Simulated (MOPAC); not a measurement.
**C2H9NSi (SMILES CN(C)[SiH3]) at PM3**

Aim: the adiabatic ionisation energy of C2H9NSi at PM3, from 2 runs. 

The calculation is run with MOPAC 23.2.5.

4 further runs of the same task are left out: 2 that didn't finish, 2 set aside as unsound or not needed.

### 1 The molecule

C2H9NSi has 13 atoms, charge 0, and is taken as a singlet. As SMILES, `CN(C)[SiH3]`. All atoms were displaced at random from a relaxed shape. The run starts from this shape.

Bond lengths: C1–N2 1.428 Å, N2–C3 1.458 Å, N2–Si4 1.698 Å, C1–H5 1.113 Å, C1–H6 1.092 Å, C1–H7 1.103 Å, C3–H8 1.090 Å, C3–H9 1.109 Å, C3–H10 1.090 Å, Si4–H11 1.481 Å, Si4–H12 1.506 Å, Si4–H13 1.481 Å. Some angles: C1–N2–C3 113.5°, C1–N2–Si4 121.8°, C3–N2–Si4 119.9°, N2–C1–H5 113.1°, N2–C1–H6 111.5°, N2–C1–H7 109.8°, N2–C3–H8 110.6°, N2–C3–H9 112.3°, N2–C3–H10 110.9°, N2–Si4–H11 117.0°.

### 2 A geometry optimisation at PM3

c2h9nsi.mop

```
DISP GNORM=0.05 EF PRECISE CYCLES=300 GRADIENTS PM3 AUX(PRECISION=6) T=10M THREADS=1
C2H9NSi, PM3
CN(C)[SiH3]
C     -0.849944 1     1.050785 1    -0.555491 1
N     -0.078811 1     0.102535 1     0.183440 1
C      1.260876 1     0.575138 1     0.513753 1
Si    -0.390033 1    -1.563977 1     0.097274 1
H     -0.413380 1     1.286012 1    -1.552158 1
H     -0.955341 1     1.991124 1    -0.010986 1
H     -1.863956 1     0.653303 1    -0.727598 1
H      1.210511 1     1.503754 1     1.083214 1
H      1.868704 1     0.780233 1    -0.390501 1
H      1.796521 1    -0.160716 1     1.114356 1
H      0.076503 1    -2.274052 1    -1.115538 1
H     -1.880988 1    -1.756994 1     0.179068 1
H      0.269517 1    -2.224396 1     1.247514 1
```

Command:

```console
$ mopac c2h9nsi.mop
```

c2h9nsi.out:

```text
MOPAC v23.2.5
PM3 CALCULATION RESULTS
[...]
 *  GNORM      - EXIT WHEN GRADIENT NORM DROPS BELOW 0.050
[...]
           Empirical Formula: C2 H9 N Si  =    13 atoms
      MOLECULAR POINT GROUP   :   Cs
[...]
 CYCLE:     1 TIME:   0.008 TIME LEFT: 10.00M  GRAD.:    93.159 HEAT: -8.772683
[...]
 CYCLE:    62 TIME:   0.008 TIME LEFT: 10.00M  GRAD.:     0.043 HEAT: -14.48837
[...]
     SCF FIELD WAS ACHIEVED
[...]
                              SUM =        -14.48837 KCAL/MOL = FINAL HEAT OF FORMATION
          TOTAL ENERGY            =       -610.90556 EV
          ELECTRONIC ENERGY       =      -2283.35647 EV
          CORE-CORE REPULSION     =       1672.45091 EV
          COSMO AREA              =        127.38 SQUARE ANGSTROMS
          COSMO VOLUME            =        120.18 CUBIC ANGSTROMS
          GRADIENT NORM           =          0.04310          =       0.01195 PER ATOM
          IONIZATION POTENTIAL    =          8.748339 EV
          HOMO LUMO ENERGIES (EV) =         -8.748  0.504
          NO. OF FILLED LEVELS    =         13
          MOLECULAR WEIGHT        =         75.1853         POINT GROUP:  Cs
[...]
                             CARTESIAN COORDINATES
   1    C       -0.876259326     1.042713904    -0.572433271
   2    N       -0.136247931     0.192625367     0.366994796
   3    C        1.275230787     0.562355942     0.520978964
   4   Si       -0.378985160    -1.563389960     0.071457063
   5    H       -0.469414167     1.026349747    -1.595983978
   6    H       -0.859894808     2.082911477    -0.218423775
   7    H       -1.920420037     0.704295293    -0.607257201
   8    H        1.346484843     1.589809184     0.904259189
   9    H        1.849463369     0.509826562    -0.417574265
  10    H        1.739242764    -0.113575253     1.251584704
  11    H        0.169572229    -2.029271511    -1.244531038
  12    H       -1.842948801    -1.881912704     0.090839729
  13    H        0.293092034    -2.357120846     1.150014705
[...]
              NET ATOMIC CHARGES AND DIPOLE CONTRIBUTIONS
  ATOM NO.   TYPE          CHARGE      No. of ELECS.   s-Pop       p-Pop
    1          C          -0.067114        4.0671     1.14698     2.92013
    2          N          -0.203065        5.2031     1.50366     3.69941
    3          C          -0.067127        4.0671     1.14700     2.92013
    4         Si           0.500282        3.4997     0.96970     2.53002
    5          H           0.018102        0.9819     0.98190
    6          H           0.038282        0.9617     0.96172
    7          H           0.046364        0.9536     0.95364
    8          H           0.038283        0.9617     0.96172
    9          H           0.018063        0.9819     0.98194
   10          H           0.046403        0.9536     0.95360
   11          H          -0.142746        1.1427     1.14275
   12          H          -0.112826        1.1128     1.11283
[...]
 DIPOLE           X         Y         Z       TOTAL
 POINT-CHG.    -0.014     0.168     0.106     0.199
 HYBRID         0.468    -0.008    -0.926     1.037
 SUM            0.454     0.160    -0.820     0.951
[...]
 * JOB ENDED NORMALLY *
[...]
```

Wall time 0.3 s (1 thread of Arm Neoverse N1, shared host).

Steps, from the record of the run:

```tsv
step	energy from the first frame kept (eV)	largest force (eV/Å)
0	0.0000	2.4353
3	-0.1629	0.7188
6	-0.1892	0.4305
9	-0.2102	0.2439
12	-0.2260	0.2013
15	-0.2365	0.2765
18	-0.2398	0.0626
21	-0.2409	0.0412
24	-0.2421	0.0494
27	-0.2448	0.1146
30	-0.2467	0.0371
33	-0.2471	0.0299
36	-0.2474	0.0207
39	-0.2477	0.0089
42	-0.2477	0.0041
45	-0.2477	0.0043
48	-0.2478	0.0073
51	-0.2478	0.0055
54	-0.2478	0.0078
57	-0.2478	0.0033
60	-0.2479	0.0016
61	-0.2479	0.0008
```

After the run. Bond lengths: C1–N2 1.467 Å, N2–C3 1.467 Å, N2–Si4 1.797 Å, C1–H5 1.102 Å, C1–H6 1.099 Å, C1–H7 1.098 Å, C3–H8 1.099 Å, C3–H9 1.102 Å, C3–H10 1.098 Å, Si4–H11 1.500 Å, Si4–H12 1.498 Å, Si4–H13 1.498 Å. Some angles: C1–N2–C3 114.0°, C1–N2–Si4 113.1°, C3–N2–Si4 113.2°, N2–C1–H5 113.6°, N2–C1–H6 109.6°, N2–C1–H7 108.7°, N2–C3–H8 109.5°, N2–C3–H9 113.6°, N2–C3–H10 108.7°, N2–Si4–H11 113.5°.

### 3 The doublet cation: a structure relaxation at PM3

mol.mop

```
PM3 GNORM=0.05 CYCLES=300 UHF DOUBLET CHARGE=1 DISP THREADS=1 AUX(PRECISION=6)
C2H9NSi

C     -0.876259 +1     1.042714 +1    -0.572433 +1
N     -0.136248 +1     0.192625 +1     0.366995 +1
C      1.275231 +1     0.562356 +1     0.520979 +1
Si    -0.378985 +1    -1.563390 +1     0.071457 +1
H     -0.469414 +1     1.026350 +1    -1.595984 +1
H     -0.859895 +1     2.082911 +1    -0.218424 +1
H     -1.920420 +1     0.704295 +1    -0.607257 +1
H      1.346485 +1     1.589809 +1     0.904259 +1
H      1.849463 +1     0.509827 +1    -0.417574 +1
H      1.739243 +1    -0.113575 +1     1.251585 +1
H      0.169572 +1    -2.029272 +1    -1.244531 +1
H     -1.842949 +1    -1.881913 +1     0.090840 +1
H      0.293092 +1    -2.357121 +1     1.150015 +1
```

Command:

```console
$ mopac mol.mop
```

mol.out, cut to the lines that bear on the results:

```text
MOPAC v23.2.5
PM3 CALCULATION RESULTS
[...]
 *  GNORM      - EXIT WHEN GRADIENT NORM DROPS BELOW 0.050
[...]
           Empirical Formula: C2 H9 N Si  =    13 atoms
      MOLECULAR POINT GROUP   :   Cs
[...]
 CYCLE:     1 TIME:   0.008 TIME LEFT:  2.00D  GRAD.:    92.756 HEAT:  172.3982
[...]
 CYCLE:   110 TIME:   0.000 TIME LEFT:  2.00D  GRAD.:     0.048 HEAT:  159.6537
[...]
     SCF FIELD WAS ACHIEVED
[...]
                              SUM =        159.65368 KCAL/MOL = FINAL HEAT OF FORMATION
          TOTAL ENERGY            =       -603.35405 EV
          ELECTRONIC ENERGY       =      -2270.39402 EV
          CORE-CORE REPULSION     =       1667.03998 EV
          COSMO AREA              =        129.73 SQUARE ANGSTROMS
          COSMO VOLUME            =        121.69 CUBIC ANGSTROMS
          GRADIENT NORM           =          0.04784          =       0.01327 PER ATOM
          IONIZATION POTENTIAL    =         15.713737 EV
          ALPHA SOMO LUMO (EV)    =        -15.714 -5.694
          BETA  SOMO LUMO (EV)    =        -16.042 -6.627
          NO. OF ALPHA ELECTRONS  =         13
          NO. OF BETA  ELECTRONS  =         12
          MOLECULAR WEIGHT        =         75.1853         POINT GROUP:  Cs
[...]
                             CARTESIAN COORDINATES
[...]
              NET ATOMIC CHARGES AND DIPOLE CONTRIBUTIONS
  ATOM NO.   TYPE          CHARGE      No. of ELECS.   s-Pop       p-Pop
    1          C          -0.170780        4.1708     1.16255     3.00823
    2          N           0.219703        4.7803     1.40476     3.37554
    3          C          -0.170192        4.1702     1.16242     3.00778
    4         Si           0.790887        3.2091     0.91886     2.29025
    5          H           0.111210        0.8888     0.88879
    6          H           0.112087        0.8879     0.88791
    7          H           0.105320        0.8947     0.89468
    8          H           0.112805        0.8872     0.88719
    9          H           0.110298        0.8897     0.88970
   10          H           0.104974        0.8950     0.89503
   11          H          -0.100906        1.1009     1.10091
   12          H          -0.113072        1.1131     1.11307
[...]
                    (S**2)  =    0.759698
[...]
 * JOB ENDED NORMALLY *
[...]
```

Wall time 0.5 s (1 thread of Arm Neoverse N1, shared host).

The path in brief:

```tsv
step	energy from the first frame kept (eV)	largest force (eV/Å)
0	0.0000	3.1026
5	-0.4241	0.7134
10	-0.4967	0.4898
15	-0.5359	0.1702
20	-0.5434	0.0270
25	-0.5438	0.0152
30	-0.5444	0.0176
35	-0.5449	0.0203
40	-0.5466	0.0636
45	-0.5470	0.0214
50	-0.5471	0.0056
55	-0.5471	0.0055
60	-0.5471	0.0063
65	-0.5478	0.1641
70	-0.5495	0.1098
75	-0.5515	0.0391
80	-0.5518	0.0205
85	-0.5520	0.0322
90	-0.5523	0.0046
95	-0.5525	0.0176
100	-0.5526	0.0101
105	-0.5524	0.0764
109	-0.5527	0.0009
```

After the run. Bond lengths: C1–N2 1.449 Å, N2–C3 1.449 Å, N2–Si4 1.812 Å, C1–H5 1.104 Å, C1–H6 1.104 Å, C1–H7 1.102 Å, C3–H8 1.104 Å, C3–H9 1.103 Å, C3–H10 1.102 Å, Si4–H11 1.489 Å, Si4–H12 1.485 Å, Si4–H13 1.485 Å. Some angles: C1–N2–C3 118.0°, C1–N2–Si4 121.1°, C3–N2–Si4 120.9°, N2–C1–H5 111.1°, N2–C1–H6 110.7°, N2–C1–H7 110.4°, N2–C3–H8 110.4°, N2–C3–H9 111.4°, N2–C3–H10 110.4°, N2–Si4–H11 105.1°.

### 4 Results

At PM3:

| quantity | value |
| --- | --- |
| run 1, PM3: total energy at the end | -22.45037 Eh |
| run 1, PM3: dipole moment | 0.95 D |
| run 1, PM3: HOMO energy | -8.75 eV |
| run 1, PM3: LUMO energy | 0.50 eV |
| run 1, PM3: HOMO–LUMO gap | 9.25 eV |
| run 1, PM3: heat of formation | -14.5 kcal/mol |
| doublet cation: total energy at the end | -22.17285 Eh |
| doublet cation: HOMO energy (over α and β) | -15.71 eV |
| doublet cation: LUMO energy (over α and β) | -6.63 eV |
| doublet cation: heat of formation | 159.7 kcal/mol |
| doublet cation: ⟨S²⟩ | 0.760 |
| adiabatic ionisation energy (to the doublet cation, no zero-point term) | 7.552 eV |

In words: The adiabatic ionisation energy (to the doublet cation, no zero-point term) is 7.55 eV (174 kcal/mol). The optimisation (run 1, PM3) took 61 steps and changed the energy by -0.248 eV. The optimisation (doublet cation) took 109 steps and changed the energy by -0.553 eV.
